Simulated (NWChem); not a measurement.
# G96LYP/6-31G(d)/def2-SVP (Cartesian functions) run of GaCl (SMILES [Cl][Ga])

Aim: the vertical electron affinity of GaCl at G96LYP/6-31G*/def2-SVP (Cartesian functions), from 2 runs. 

The calculation is run with NWChem 7.3.0.

### 1 The system as given

GaCl has 2 atoms, charge 0, and is taken as a singlet. As SMILES, `[Cl][Ga]`. Geometry: a GFN2-xTB relaxation, a rough one for these elements and not checked as a minimum.

Bond lengths: Cl1–Ga2 2.169 Å.

### 2 The charge distribution at G96LYP/6-31G(d)/def2-SVP (Cartesian functions)

The input, run.nw:

```
start run
memory stack 880 mb heap 220 mb global 1100 mb

geometry noautosym nocenter noautoz
 Cl       0.000000       0.000000       0.000000
 Ga       0.000000       0.000000       2.168600
end

basis cartesian
 * library 6-31G* except Ga
 Ga library def2-SVP
end

dft
 xc gill96 lyp
 mult 1
 grid coarse
 convergence energy 1e-08
 maxiter 100
 mulliken
end

property
 octupole
 dipole
 mulliken
end

task dft property
```

Launch:

```sh
$ nwchem run.nw > run.out
```

The log of the run:

```text
Northwest Computational Chemistry Package (NWChem) 7.3.0
             --------------------------------------------------------

           Job information
           ---------------

    nwchem branch   = 7.3.0
    use scalapack   = T
    input           = run.nw
    prefix          = run.
    data base       = ./run.db
    status          = startup
    nproc           =        1

           Memory information
           ------------------

    heap     =     28835834 doubles =      220.0 Mbytes
    stack    =    115343359 doubles =      880.0 Mbytes
    global   =    144179200 doubles =     1100.0 Mbytes (distinct from heap & stack)
    total    =    288358393 doubles =     2200.0 Mbytes
    verify   = yes
    hardfail = no

           Directory information
           ---------------------

  0 permanent = .
  0 scratch   = .

                                NWChem Input Module
                                -------------------

 Scaling coordinates for geometry "geometry" by  1.889725989
 (inverse scale =  0.529177249)

                             Geometry "geometry" -> ""
                             -------------------------

 Output coordinates in angstroms (scale by  1.889725989 to convert to a.u.)

  No.       Tag          Charge          X              Y              Z
 ---- ---------------- ---------- -------------- -------------- --------------
    1 Cl                  17.0000     0.00000000     0.00000000     0.00000000
    2 Ga                  31.0000     0.00000000     0.00000000     2.16860000

      Atomic Mass
      -----------

      Cl                34.968850
      Ga                68.925700

 Effective nuclear repulsion energy (a.u.)     128.5974408479

            Nuclear Dipole moment (a.u.)
            ----------------------------
        X                 Y               Z
 ---------------- ---------------- ----------------
     0.0000000000     0.0000000000   127.0398531439

            XYZ format geometry
            -------------------
     2
 geometry
 Cl                    0.00000000     0.00000000     0.00000000
 Ga                    0.00000000     0.00000000     2.16860000

 ==============================================================================
                                internuclear distances
 ------------------------------------------------------------------------------
       center one      |      center two      | atomic units |  angstroms
 ------------------------------------------------------------------------------
    2 Ga               |   1 Cl               |     4.09806  |     2.16860
 ------------------------------------------------------------------------------
                         number of included internuclear distances:          1
 ==============================================================================

 Summary of "ao basis" -> "" (cartesian)
 ------------------------------------------------------------------------------
       Tag                 Description            Shells   Functions and Types
 ---------------- ------------------------------  ------  ---------------------
 Ga                         def2-SVP                12       35   5s4p3d
 *                           6-31G*                all atoms except Ga

                              NWChem Property Module
                              ----------------------

  itol2e modified to match energy
  convergence criterion.

                                 NWChem DFT Module
                                 -----------------

                      Basis "ao basis" -> "ao basis" (cartesian)
                      -----
  [basis functions not shown]

 Summary of "ao basis" -> "ao basis" (cartesian)
 ------------------------------------------------------------------------------
       Tag                 Description            Shells   Functions and Types
 ---------------- ------------------------------  ------  ---------------------
 Ga                         def2-SVP                12       35   5s4p3d
 Cl                          6-31G*                  8       19   4s3p1d

 Summary of "ao basis" -> "ao basis" (cartesian)
 ------------------------------------------------------------------------------
       Tag                 Description            Shells   Functions and Types
 ---------------- ------------------------------  ------  ---------------------
 Ga                         def2-SVP                12       35   5s4p3d
 Cl                          6-31G*                  8       19   4s3p1d

  Caching 1-el integrals

            General Information
            -------------------
          SCF calculation type: DFT
          Wavefunction type:  closed shell.
          No. of atoms     :     2
          No. of electrons :    48
           Alpha electrons :    24
            Beta electrons :    24
          Charge           :     0
          Spin multiplicity:     1
          Use of symmetry is: off; symmetry adaption is: off
          Maximum number of iterations: 100
          AO basis - number of functions:    54
                     number of shells:    20
          Convergence on energy requested:  1.00D-08
          Convergence on density requested:  1.00D-05
          Convergence on gradient requested:  5.00D-04

              XC Information
              --------------
                   Gill 1996   Exchange Functional  1.000
              Lee-Yang-Parr Correlation Functional  1.000

[... 11 lines left out ...]
          Spatial weights used:  Erf1
[... 1 line left out ...]
          Convergence Information
[... 1 line left out ...]
          Convergence aids based upon iterative change in
          total energy or number of iterations.
[... 26 lines left out ...]
 Total energy =   -2382.519109
 1-e energy   =   -3576.222861
 2-e energy   =    1065.106311
[... 23 lines left out ...]
   convergence    iter        energy       DeltaE   RMS-Dens  Diis-err    time
[... 14 lines left out ...]
         Total DFT energy =    -2385.125307023448
      One electron energy =    -3575.517057296623
           Coulomb energy =     1165.325529764525
    Exchange-Corr. energy =     -103.531220339291
 Nuclear repulsion energy =      128.597440847939
[... 5 lines left out ...]
                       DFT Final Molecular Orbital Analysis
[... 365 lines left out ...]
[... 4 lines of this table left out ...]
              MO Center=  5.4D-13,  2.1D-10,  2.2D+00, r^2= 2.2D+00
   Bfn.  Coefficient  Atom+Function         Bfn.  Coefficient  Atom+Function
  ----- ------------  ---------------      ----- ------------  ---------------
    23     24.073078  2 Ga s                 54     -6.680493  2 Ga dzz
    49     -6.564653  2 Ga dxx               52     -6.564653  2 Ga dyy
    43     -5.215175  2 Ga dxx               46     -5.215175  2 Ga dyy
[... 4 lines of this table left out ...]
              MO Center= -4.4D-13,  3.9D-11,  2.2D+00, r^2= 1.8D+00
   Bfn.  Coefficient  Atom+Function         Bfn.  Coefficient  Atom+Function
  ----- ------------  ---------------      ----- ------------  ---------------
    22     16.570826  2 Ga s                 23     14.950945  2 Ga s
    37     -9.111865  2 Ga dxx               40     -9.111865  2 Ga dyy
    42     -9.125847  2 Ga dzz               54     -4.589955  2 Ga dzz
    49     -4.415115  2 Ga dxx               52     -4.415115  2 Ga dyy
    43     -2.986127  2 Ga dxx               46     -2.986127  2 Ga dyy

     ---------------------------------------------
      Total Density - Mulliken Population Analysis
     ---------------------------------------------

    Atom       Charge   Shell Charges
 -----------   ------   -------------------------------------------------------
    1 Cl  17    17.28   2.00  1.99  5.97  1.49  3.62  0.54  1.73 -0.05
    2 Ga  31    30.72   2.00  2.00  1.96  0.99  0.44  6.00  5.97  0.46  0.23  8.11  2.12  0.45

     -------------------------------------------
      Total Density - Lowdin Population Analysis
     -------------------------------------------

    Atom       Charge   Shell Charges
 -----------   ------   -------------------------------------------------------
    1 Cl  17    17.14   2.00  1.98  5.91  0.66  3.34  0.43  2.05  0.76
    2 Ga  31    30.86   2.00  1.98  0.85  0.42  0.38  5.99  5.82  0.62  0.39  8.85  2.56  1.01

 center of mass
 --------------
 x =   0.00000000 y =   0.00000000 z =   2.71873394

 moments of inertia (a.u.)
 ------------------
         389.606638012119           0.000000000000           0.000000000000
           0.000000000000         389.606638012119           0.000000000000
           0.000000000000           0.000000000000           0.000000000000

     Multipole analysis of the density
     ---------------------------------

     L   x y z        total         alpha         beta         nuclear
     -   - - -        -----         -----         ----         -------
     0   0 0 0     -0.000000    -24.000000    -24.000000     48.000000

     1   1 0 0      0.000000      0.000000      0.000000      0.000000
[... 8 lines of this table left out ...]
     2   0 0 2    -19.680585   -270.148749   -270.148749    520.616912

          -------------
          Dipole Moment
          -------------

 Center of charge (in au) is the expansion point
         X =       0.0000000 Y =       0.0000000 Z =       2.6466636

   Dipole moment        0.7737371015 A.U.
             DMX        0.0000000005 DMXEFC        0.0000000000
             DMY       -0.0000000014 DMYEFC        0.0000000000
             DMZ        0.7737371015 DMZEFC        0.0000000000
   -EFC- dipole         0.0000000000 A.U.
   Total dipole         0.7737371015 A.U.

   Dipole moment        1.9666584100 Debye(s)
             DMX        0.0000000012 DMXEFC        0.0000000000
             DMY       -0.0000000035 DMYEFC        0.0000000000
             DMZ        1.9666584100 DMZEFC        0.0000000000
   -EFC- dipole         0.0000000000 DEBYE(S)
   Total dipole         1.9666584100 DEBYE(S)

 1 a.u. = 2.541766 Debyes

          ---------------
          Octupole Moment
          ---------------

 Center of charge (in au) is the expansion point
         X =       0.0000000 Y =       0.0000000 Z =       2.6466636

   Third moments in atomic units

   Component  Electronic+nuclear     Point charges             Total
  --------------------------------------------------------------------------
      XXX           0.0000000032          0.0000000000          0.0000000032
      YYY          -0.0000000174          0.0000000000         -0.0000000174
      ZZZ          22.7359352254          0.0000000000         22.7359352254
[... 6 lines of this table left out ...]
      XYZ          -0.0000000005          0.0000000000         -0.0000000005

   Third moments in 10**(-34) esu*cm**3

   Component  Electronic+nuclear     Point charges             Total
  --------------------------------------------------------------------------
      XXX           0.0000000023          0.0000000000          0.0000000023
      YYY          -0.0000000124          0.0000000000         -0.0000000124
      ZZZ          16.1808922687          0.0000000000         16.1808922687
[... 6 lines of this table left out ...]
      XYZ          -0.0000000004          0.0000000000         -0.0000000004

   Octupole moments in atomic units

   Component  Electronic+nuclear     Point charges             Total
  --------------------------------------------------------------------------
      XXX          -0.0000000024          0.0000000000         -0.0000000024
      YYY           0.0000000025          0.0000000000          0.0000000025
      ZZZ          -5.5016808751          0.0000000000         -5.5016808751
[... 6 lines of this table left out ...]
      XYZ          -0.0000000013          0.0000000000         -0.0000000013

   Octupole moments in 10**(-34) esu*cm**3

   Component  Electronic+nuclear     Point charges             Total
  --------------------------------------------------------------------------
      XXX          -0.0000000017          0.0000000000         -0.0000000017
      YYY           0.0000000018          0.0000000000          0.0000000018
      ZZZ          -3.9154802587          0.0000000000         -3.9154802587
[... 6 lines of this table left out ...]
      XYZ          -0.0000000009          0.0000000000         -0.0000000009

 1 a.u. = 0.711688 10**(-34) esu*cm**3

          ----------------------------
          Mulliken population analysis
          ----------------------------

 Total      S,P,D,... shell population
 --------------------------------
    Atom          S        P        D
 --------------------------------------------------------------------------------------
     1 Cl     6.01413  11.31869  -0.05344
     2 Ga     7.38198  12.66061  10.67802

          ----- Total      gross population on atoms ----

              1  Cl  17.0    17.27938
              2  Ga  31.0    30.72062

          ----- Bond indices -----
  1- 1   0.00000  1- 2   1.09492
  2- 1   1.09492  2- 2   0.00000

 Large bond indices
 ------------------
  1   Cl-  2   Ga   1.09492

                                                                Free electrons             Valency
                              Number of         Sum of          + Bond indices         - Bond indices
                Valency     Free electrons    Bond indices     =Mulliken charge     = Net spin population
     1  Cl      1.09492       16.18446          1.09492          17.27938                -0.00000
     2  Ga      1.09492       29.62570          1.09492          30.72062                -0.00000

 Task  times  cpu:        6.3s     wall:        6.3s
 Total times  cpu:        6.3s     wall:        6.3s
```

Wall time 6.9 s (1 thread of Intel Xeon 6975P-C (Granite Rapids), shared host); peak memory 0.11 GiB.

Atomic charges (e):

| atom | Mulliken | Löwdin |
| --- | --- | --- |
| Cl1 | -0.279 | -0.140 |
| Ga2 | +0.279 | +0.140 |

[end of part 1 of 2]
